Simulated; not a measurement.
# Al2CrN3: what a guessed cell relaxes into, part 2 of 3

Where does this trial cell of Al2CrN3 go when cell and atoms are let free?

DFT PBE, scalar-relativistic, plane waves, PAW.

### Step 4. Another rough relaxation

The end of the coarse run is made exact in the group found at a tolerance of 0.06 Å and reduced to its primitive cell.

input.yaml reads:

```yaml
crystal:
  lattice:
    - [2.9076720286, 0.0, 0.0]
    - [-1.4538360143, 2.5181178426, 0.0]
    - [0.0, 0.0, 7.1265770259]
  atoms:
    - { symbol: Al, position: [0.3333333333, 0.6666666667, 0.6651284271] }
    - { symbol: Al, position: [0.6666666667, 0.3333333333, 0.3348715729] }
    - { symbol: Cr, position: [0.0, 0.0, 0.0], spin: 2.6 }
    - { symbol: "N", position: [0.0, 0.0, 0.5] }
    - { symbol: "N", position: [0.3333333333, 0.6666666667, 0.173923716] }
    - { symbol: "N", position: [0.6666666667, 0.3333333333, 0.826076284] }
basis:
  ecutwfc: 420
kpoints:
  mp_grid: { grid: [6, 6, 4] }
hamiltonian:
  xc: pbe
scf:
  occupations: { method: gaussian, width: 0.1 }
  lower_state_search: "off"
output:
  forces: true
  stress: true
  eigenvalues: true
  populations: true
magnetization:
  spin_polarized: true
relax:
  adjacent_minimum: "off"
  f_tol: 0.04
  max_steps: 70
  cell: { stress_tol: 0.4 }
```

Run with:

```
> dft run input.yaml --threads 1 --pin off --max-ram 2560MiB --backend cpu --events-out ev --progress --plain --runs-dir out
```

What it wrote:

```text
Warning: RAYON_NUM_THREADS=1 ignored (pool sized by the plan → 1); use --threads N
Engine: dft, x86_64-unknown-linux-gnu
Pseudopotentials: kind: paw
Pseudopotential: Al, paw, valence charge 3, recommended cutoff 420 eV (normal), Al.paw
Pseudopotential: Cr, paw, valence charge 14, recommended cutoff 420 eV (normal), Cr.paw
Pseudopotential: N, paw, valence charge 5, recommended cutoff 420 eV (normal), N.paw
Functional definition: PBE
  parameter kappa = 0.804
  parameter beta = 0.06672455060314922
  exchange = pbe_x(kappa = kappa, mu = beta*pi^2/3)
  correlation = pbe_c(beta = beta)
Crystal: 6 atoms, lattice volume = 52.180 Å³
Basis set: ecut = 420 eV, 1019 PW (Γ), exchange–correlation on 40×40×96 points (8 copies of the dense FFT grid, shifted against one another)
Bands: 25, of which v1, the nominal top of the filled ones, is band 18 counted from 1 (17 counted from 0)
Symmetry: 12 space group operations
Space group: P-3m1 (ITA 164), of the structure as read, at distance tolerance 3.7e-5 Å
Magnetic group: BNS 164.85 (UNI 1315), of the structure as read, at distance tolerance 3.7e-5 Å
k-points: 24 of 144
Non-local potential: Al, projectors of the file, l = 0: 2, l = 1: 2, l = 2: 1
Non-local potential: Cr, projectors of the file, l = 0: 3, l = 1: 2, l = 2: 3, l = 3: 1
Non-local potential: N, projectors of the file, l = 0: 2, l = 1: 2, l = 2: 1
PAW form: soft (Blöchl's): semilocal exchange-correlation on the pseudo side does not see the compensation charge
PAW one-centre angular grid: Al, 110 points (default); XC on 64 Gauss nodes
PAW one-centre angular grid: Cr, 590 points (default); XC on 64 Gauss nodes
PAW one-centre angular grid: N, 110 points (default); XC on 64 Gauss nodes
Initial density: superposition of atomic densities (chi_scale 0.1, normalization cell, long waves kept (reshape's long-wave potential 0.74 eV rms))
Starting moments: Σ|m| = 2.6 μB on 1 of 6 sites
Initial wavefunctions: pseudopotential atomic-orbital guess
Functional: x = pbe(κ = 0.804, μ = 0.2195149727645171), c = pbe(β = 0.06672455060314922)
SCF iter   1: F=—  HF=-5611.948653 eV  |F-HF|=—  |Δ(HF+E_count)|=         —  Δρ=6.65e-2 (↑6.65e-2 ↓5.56e-2)  dr2=8.16e0  dr2_m=2.56e-1  M=2.500 μB ∫|m|=2.536 μB  β_m=0.30  ethr=3.10e-3  ⟨swp⟩=5.7  Hψ=5291  notcnv=0
preconditioner: auto → Kerker (q_TF=auto, 2.553 Å⁻¹)  [metal: Δε(μ)=0.090 eV  Ē_g=12.021 eV  σ=0.100 eV  W_gap=0.43  n_scr=10 (ndim 8)  ℏωp=26.7 eV  f_vac=0.000  D(μ)=2.87/eV (n_scr^D=36)]
spin=Collinear: Kerker preconditioning applied to the charge; magnetization (m = ρ↑ − ρ↓) channel mixes plain (no charge-response kernel on spin).
SCF iter   2: F=—  HF=-5610.840500 eV  |F-HF|=—  |Δ(HF+E_count)|=    1.11e0  Δρ=3.44e-2 (↑3.44e-2 ↓3.24e-2)  dr2=3.23e0  dr2_m=8.77e-2  M=2.612 μB ∫|m|=2.660 μB  β_m=1.00  ethr=3.10e-3  ⟨swp⟩=2.2  Hψ=2332  notcnv=0  defer=123
SCF iter   3: F=—  HF=-5610.433076 eV  |F-HF|=—  |Δ(HF+E_count)|=   4.07e-1  Δρ=1.98e-2 (↑1.98e-2 ↓1.72e-2)  dr2=1.45e0  dr2_m=1.43e-2  M=2.754 μB ∫|m|=2.806 μB  β_m=1.00  ethr=3.10e-3  ⟨swp⟩=2.4  Hψ=2151  notcnv=0  defer=120
SCF iter   4: F=—  HF=-5610.199652 eV  |F-HF|=—  |Δ(HF+E_count)|=   2.33e-1  Δρ=1.04e-2 (↑1.04e-2 ↓9.59e-3)  dr2=4.13e-1  dr2_m=9.67e-4  M=2.775 μB ∫|m|=2.825 μB  β_m=1.00  ethr=3.10e-3  ⟨swp⟩=2.5  Hψ=1979  notcnv=0  defer=114
SCF iter   5: F=—  HF=-5610.127942 eV  |F-HF|=—  |Δ(HF+E_count)|=   7.17e-2  Δρ=6.54e-3 (↑6.54e-3 ↓5.04e-3)  dr2=8.63e-2  dr2_m=7.49e-3  M=2.853 μB ∫|m|=2.901 μB  β_m=1.00  ethr=1.18e-3  ⟨swp⟩=2.5  Hψ=2133  notcnv=0  defer=110
SCF iter   6: F=—  HF=-5610.128683 eV  |F-HF|=—  |Δ(HF+E_count)|=   7.41e-4  Δρ=4.07e-3 (↑4.07e-3 ↓3.99e-3)  dr2=4.80e-2  dr2_m=5.15e-4  M=2.880 μB ∫|m|=2.927 μB  β_m=1.00  ethr=2.47e-4  ⟨swp⟩=2.0  Hψ=1414  notcnv=0  defer=110
SCF iter   7: F=—  HF=-5610.127048 eV  |F-HF|=—  |Δ(HF+E_count)|=   1.64e-3  Δρ=1.48e-3 (↑1.48e-3 ↓1.42e-3)  dr2=4.92e-3  dr2_m=2.58e-4  M=2.897 μB ∫|m|=2.943 μB  β_m=0.30  ethr=1.37e-4  ⟨swp⟩=2.1  Hψ=1644  notcnv=0  defer=110
Mixer restart at iter 7: flushing history
spin-set hold released at iteration 7 (site moments contracting): the magnetisation degrees of freedom join the quasi-Newton model from the next iteration; the mixer history was flushed
SCF iter   8: F=—  HF=-5610.133308 eV  |F-HF|=—  |Δ(HF+E_count)|=   6.26e-3  Δρ=1.54e-3 (↑1.54e-3 ↓1.10e-3)  dr2=3.24e-3  dr2_m=4.18e-4  M=2.907 μB ∫|m|=2.953 μB  β_m=0.65  ethr=1.41e-5  ⟨swp⟩=1.0  Hψ=1270  notcnv=0  defer=110
SCF iter   9: F=—  HF=-5610.140510 eV  |F-HF|=—  |Δ(HF+E_count)|=   7.20e-3  Δρ=1.16e-3 (↑9.97e-4 ↓1.16e-3)  dr2=2.57e-3  dr2_m=3.81e-5  M=2.931 μB ∫|m|=2.975 μB  β_m=0.58  ethr=9.26e-6  ⟨swp⟩=2.0  Hψ=1950  notcnv=0  defer=110
SCF iter  10: F=—  HF=-5610.140046 eV  |F-HF|=—  |Δ(HF+E_count)|=   4.64e-4  Δρ=5.44e-4 (↑5.44e-4 ↓3.45e-4)  dr2=4.20e-4  dr2_m=7.03e-5  M=2.937 μB ∫|m|=2.980 μB  β_m=0.74  ethr=7.34e-6  ⟨swp⟩=2.4  Hψ=1804  notcnv=0  defer=110
SCF iter  11: F=—  HF=-5610.139992 eV  |F-HF|=—  |Δ(HF+E_count)|=   5.45e-5  Δρ=1.66e-4 (↑1.66e-4 ↓1.34e-4)  dr2=1.36e-4  dr2_m=2.74e-6  M=2.938 μB ∫|m|=2.982 μB  β_m=0.87  ethr=1.20e-6  ⟨swp⟩=1.0  Hψ=1137  notcnv=0  defer=110
SCF iter  12: F=—  HF=-5610.139955 eV  |F-HF|=—  |Δ(HF+E_count)|=   3.67e-5  Δρ=6.59e-5 (↑6.59e-5 ↓6.08e-5)  dr2=4.43e-5  dr2_m=7.78e-8  M=2.939 μB ∫|m|=2.983 μB  β_m=0.90  ethr=3.90e-7  ⟨swp⟩=2.2  Hψ=1616  notcnv=0  defer=110
SCF iter  13: F=—  HF=-5610.139932 eV  |F-HF|=—  |Δ(HF+E_count)|=   2.27e-5  Δρ=3.38e-5 (↑2.75e-5 ↓3.38e-5)  dr2=2.33e-6  dr2_m=2.46e-7  M=2.939 μB ∫|m|=2.983 μB  β_m=0.95  ethr=1.27e-7  ⟨swp⟩=2.1  Hψ=1464  notcnv=0  defer=110
SCF iter  14: F=—  HF=-5610.139932 eV  |F-HF|=—  |Δ(HF+E_count)|=   3.96e-7  Δρ=9.73e-6 (↑9.73e-6 ↓5.88e-6)  dr2=1.48e-7  dr2_m=1.17e-8  M=2.938 μB ∫|m|=2.983 μB  β_m=0.97  ethr=6.66e-9  ⟨swp⟩=2.3  Hψ=1747  notcnv=0  defer=110
iter 15 did not close the SCF: its close was put off until two iterations running show no level that it waits for move by more than its bar (scf_convergence_deferred on its scf_iter line)
SCF iter  15: F=-5610.139932 eV  HF=-5610.139932 eV  |F-HF|=1.43e-8  |Δ(HF+E_count)|=   1.71e-8  Δρ=3.52e-6 (↑2.86e-6 ↓3.52e-6)  dr2=1.95e-8  dr2_m=5.25e-10  M=2.938 μB ∫|m|=2.983 μB  β_m=0.90  ethr=2.86e-10  ⟨swp⟩=10.5  Hψ=5440  notcnv=0
iter 16 did not close the SCF: its close was put off until two iterations running show no level that it waits for move by more than its bar (scf_convergence_deferred on its scf_iter line)
SCF iter  16: F=-5610.139932 eV  HF=-5610.139932 eV  |F-HF|=2.50e-9  |Δ(HF+E_count)|=   5.30e-9  Δρ=1.66e-6 (↑1.66e-6 ↓7.51e-7)  dr2=3.16e-9  dr2_m=1.64e-10  M=2.938 μB ∫|m|=2.983 μB  β_m=0.95  ethr=5.58e-11  ⟨swp⟩=1.5  Hψ=3294  notcnv=0
SCF iter  17: F=-5610.139932 eV  HF=-5610.139932 eV  |F-HF|=1.35e-10  |Δ(HF+E_count)|=  2.56e-10  Δρ=3.66e-7 (↑3.66e-7 ↓1.44e-7)  dr2=1.50e-10  dr2_m=9.88e-12  M=2.938 μB ∫|m|=2.983 μB  ethr=9.03e-12  ⟨swp⟩=1.0  Hψ=2556  notcnv=0
SCF 1 converged in 17 iterations: F = -5610.139932 eV  dr2 = 1.50e-10
relax step   1: F+E_penalty+E_count = -5610.13993184 eV  Δ(F+E_penalty+E_count) = +0.000e0 eV  max|allowed force component| = 5.973e-3 eV/Å  Δτ_max = 0.0000 Å  P = +0.215 GPa  Ω = 52.180 Å³  (17 SCF iters, dr2 threshold 1.00e-7 eV, accepted)
Initial density: handed on by an earlier stage of this run
Starting moments: Σ|m| = 2.6 μB on 1 of 6 sites; this step starts from the density that it was given
Initial wavefunctions: pseudopotential atomic-orbital guess (no wavefunctions were taken with the density)
iter 1 solved again at ethr=7.75e-8 eV; its pass at ethr=3.10e-3 eV (dr2=2.71e-5 eV) is discarded
SCF iter   1: F=—  HF=-5610.139925 eV  |F-HF|=—  |Δ(HF+E_count)|=         —  Δρ=5.98e-7 (↑5.98e-7 ↓2.11e-7)  dr2=3.53e-10  dr2_m=2.49e-11  M=2.938 μB ∫|m|=2.983 μB  β_m=0.30  ethr=7.75e-8  ⟨swp⟩=3.0  Hψ=8399  notcnv=0
eigensolver tolerance schedule: the retry pair's looser diagonalisation over-reported the residual by 76860.40 of it (diagonalisation noise at an unbounded share of the residual, at the tolerance the schedule requests for it); recorded, not acted on — ethr = c·dr2/N_el stays at c = 1.0e-1
preconditioner: auto → Kerker (q_TF=auto, 2.553 Å⁻¹)  [metal: Δε(μ)=0.081 eV  Ē_g=11.641 eV  σ=0.100 eV  W_gap=0.43  n_scr=10 (ndim 8)  ℏωp=26.7 eV  f_vac=0.000  D(μ)=0.83/eV (n_scr^D=2)]
spin=Collinear: Kerker preconditioning applied to the charge; magnetization (m = ρ↑ − ρ↓) channel mixes plain (no charge-response kernel on spin).
SCF iter   2: F=—  HF=-5610.139932 eV  |F-HF|=—  |Δ(HF+E_count)|=   7.19e-6  Δρ=1.43e-7 (↑1.29e-7 ↓1.43e-7)  dr2=3.31e-11  dr2_m=1.93e-12  M=2.938 μB ∫|m|=2.983 μB  β_m=0.28  ethr=1.01e-12  ⟨swp⟩=6.8  Hψ=4741  notcnv=0
SCF iter   3: F=-5610.139932 eV  HF=-5610.139932 eV  |F-HF|=3.64e-12  |Δ(HF+E_count)|=  9.09e-13  Δρ=1.03e-7 (↑9.67e-8 ↓1.03e-7)  dr2=1.76e-11  dr2_m=1.43e-12  M=2.938 μB ∫|m|=2.983 μB  ethr=1.00e-12  ⟨swp⟩=1.0  Hψ=2594  notcnv=0
SCF 2 converged in 3 iterations: F = -5610.139932 eV  dr2 = 1.76e-11
relax step   2: F+E_penalty+E_count = -5610.13993184 eV  Δ(F+E_penalty+E_count) = -1.146e-10 eV  max|allowed force component| = 5.977e-3 eV/Å  Δτ_max = 0.0000 Å  P = +0.215 GPa  Ω = 52.180 Å³  stress off target by 2.56e-1 GPa  SCF on the basis re-selected at this cell (its energy is not comparable with the rows above)  (3 SCF iters)
basis re-selected at this cell: Δ(F+E_penalty+E_count) = -1.146e-10 eV, ΔP = -0.000 GPa vs the last step (what re-selecting the basis moved, of the pressure what is left beyond the Pulay correction that the steps carried, after the strain that the cell walked since its last selection, with what the two solves' SCF thresholds leave and, on support functions, any second-order correction that the steps lacked; it is no measure of the basis error at this ecutwfc). This SCF's stress stands 2.56e-1 GPa from its target on what of the cell is left free (relax.cell.stress_tol is 4.00e-1 GPa) and its largest allowed force component is 5.98e-3 eV/Å (relax.f_tol is 4.00e-2 eV/Å): within both
SCF converged after 3 iterations
Magnetization: 2.9384 μB (18.9692 up, 16.0308 down)
Absolute magnetization: 2.9831 μB (∫|ρ↑−ρ↓|, with the PAW one-centre terms)
Spin contamination: 0.0233 ħ² per cell (⟨S²⟩ above its minimum at these occupations)
Per-site moments (μB) at R_I (Å): [(0.003901419077542708, 0.8386857735471264), (0.003901419077542685, 0.8386857735471264), (2.374660797059901, 0.8607816599798239), (0.008326753028738696, 0.8456798157065284), (0.028286475742753565, 0.8386857735471264), (0.02828647574275384, 0.8386857735471264)]
Free energy (F): -5610.139932 eV
Harris-Foulkes:  -5610.139932 eV  (|F-HF|=3.64e-12)
Internal energy: -5610.135761 eV  (E = F + TS)
E sigma→0 (E₀):  -5610.137846 eV
Entropy (-TS):   -0.004171 eV (-0.695 meV/atom)
Fermi energy:    13.721241 eV
--- Per-component energies (eV) ---
  E_band       = -105.585372
  E_kinetic    = 795.809198
  E_local      = -2799.369534  (includes V_loc(G=0)·N_el)
  E_nonlocal   = 235.047829
  E_hartree    = 1220.422860
  E_xc         = -404.891615
  E_vxc        = -472.750760  (∫ρ·V_xc dr)
  E_paw        = -2513.005242  (= ΣΔE_a)
  E_vpaw       = -305.168360  (= ΣTr[D̂ρ^β])
  E_aug_tail   = 0.000583  (compensation charges beyond the density's cutoff)
  E_ewald      = -2144.149842
  E_smearing   = -0.004171  (= −TS)
  E_closure    = 0.000000  (closes the sum)
  Σ components = -5610.139932   (vs F -5610.139932, Δ=0.00e0)
--- Forces (eV/Å), atoms counted from 1 ---
  atom   1  Al    -0.00000000    -0.00000000     0.00078206
  atom   2  Al    -0.00000000     0.00000000    -0.00078206
  atom   3  Cr     0.00000000    -0.00000000     0.00000000
  atom   4  N      0.00000000     0.00000000     0.00000000
  atom   5  N     -0.00000000    -0.00000000     0.00597688
  atom   6  N     -0.00000000     0.00000000    -0.00597688
  max |Σ_I F_I| component: 8.33e-17 eV/Å
--- Stress (GPa, compression-positive) ---
        0.255816       0.000000      -0.000000
        0.000000       0.255816      -0.000000
       -0.000000      -0.000000       0.133062
  P = ⅓ Tr σ = 0.2149 GPa (2.149 kbar)
--- Band table (eV; the first three rows and the last of 48) ---
  k-point 0 ↑: bands = ["-59.3394", "-30.7583", "-30.5883", "-30.5883", "-4.5308", "-2.6192", "-2.3147", "6.4996", "6.5990", "9.4850", "9.4850", "11.5002", "11.5002", "12.2148", "12.2148", "12.3388", "12.3388", "12.4222", "12.4981", "15.6465", "15.6465", "18.0369", "19.0680", "19.4347", "23.9477"]
  k-point 1 ↑: bands = ["-59.3394", "-30.7583", "-30.5883", "-30.5883", "-4.4212", "-3.2044", "-1.7522", "5.3041", "8.1559", "9.4762", "9.4762", "11.4282", "11.5910", "11.5910", "12.1600", "12.1600", "12.2930", "12.2930", "12.8956", "15.6738", "15.6738", "18.3126", "18.9507", "19.6270", "23.7002"]
  k-point 2 ↑: bands = ["-59.3394", "-30.7583", "-30.5883", "-30.5883", "-4.2471", "-3.5938", "-1.4433", "4.8060", "9.4676", "9.4676", "9.6546", "10.1017", "11.7296", "11.7296", "12.0303", "12.0303", "12.2745", "12.2745", "12.9949", "15.7008", "15.7008", "18.4273", "19.2279", "19.5789", "23.3470"]
  k-point 23 ↓: bands = ["-56.4718", "-27.9836", "-27.9352", "-27.9352", "-0.9751", "-0.9253", "-0.9253", "6.1027", "6.1027", "6.6589", "7.5983", "7.5983", "8.7315", "9.6473", "9.6473", "10.5063", "15.9610", "15.9610", "15.9725", "16.7118", "16.7118", "21.2799", "21.2799", "21.7361", "22.9347"]
--- Relaxed structure (1 steps of the walk, 1 accepted, 1 SCFs on fresh bases) ---
  F+E_penalty+E_count = -5610.13993184 eV   max|allowed force component| = 5.977e-3 eV/Å   (the final SCF, on the basis selected at the relaxed cell)
  cell:  # Å, volume = 52.1798 Å³
    - [2.9076720285763096, 0.0, 0.0]
    - [-1.4538360142881548, 2.5181178426205166, 0.0]
    - [0.0, 0.0, 7.1265770259]
  atoms:
    - { symbol: Al, position: [0.33333333333333326, 0.6666666666666665, 0.6651284271000001] }
    - { symbol: Al, position: [0.6666666666666666, 0.33333333333333326, 0.3348715729000001] }
    - { symbol: Cr, position: [0.0, 0.0, 0.0] }
    - { symbol: N, position: [0.0, 0.0, 0.5] }
    - { symbol: N, position: [0.33333333333333326, 0.6666666666666665, 0.17392371600000003] }
    - { symbol: N, position: [0.6666666666666666, 0.33333333333333326, 0.8260762840000001] }
--- Löwdin populations: 6 sites ---
  site symbol       q [e]    m [muB]
     0     Al      1.9721     0.0137
     1     Al      1.9721     0.0137
     2     Cr     12.9969     2.8026
     3      N      5.9985     0.0069
     4      N      5.9115     0.0426
     5      N      5.9115     0.0426
  spilling = 0.006784 (of n_electrons = 35.000000)
```

It took 10 s on 1 thread of Intel Xeon Platinum 8259CL at 2.50GHz (Skylake/Cascade Lake), shared host; peak memory 0.41 GiB.

Step by step:

| step | energy from step 1 (eV/cell) | largest force component (eV/Å) | pressure (GPa) | volume (Å³) |
| --- | --- | --- | --- | --- |
| 1 | 0.0000 | 0.0060 | 0.21 | 52.18 |
| 2 | 0.0000 | 0.0060 | 0.21 | 52.18 |

Step 1 is the start. Step 2 repeats the geometry before it on a plane-wave basis chosen anew for that cell, so its energy need not be comparable with the rows above.

|  | before | after | change |
| --- | --- | --- | --- |
| a (Å) | 2.908 | 2.908 | 0.0 % |
| b (Å) | 2.908 | 2.908 | 0.0 % |
| c (Å) | 7.127 | 7.127 | 0.0 % |
| volume (Å³/atom) | 8.70 | 8.70 | 0.0 % |
| shortest distance (Å) | 2.033 | 2.033 | 0.0 % |
| space group (0.01 Å) | P-3m1 | P-3m1 | same |

The run keeps the 12 symmetry operations of the start, so it could not have lowered the symmetry.

Per atom:

```
atom  moment in the atom's sphere (μB)  Löwdin electrons
 Al1                              0.00              1.97
 Al2                              0.00              1.97
 Cr3                              2.37             13.00
  N4                              0.01              6.00
  N5                              0.03              5.91
  N6                              0.03              5.91
```

The Löwdin counts miss 0.24 of the 35 electrons, which the atomic orbitals do not span, so they are no charges.

[end of part 2 of 3]
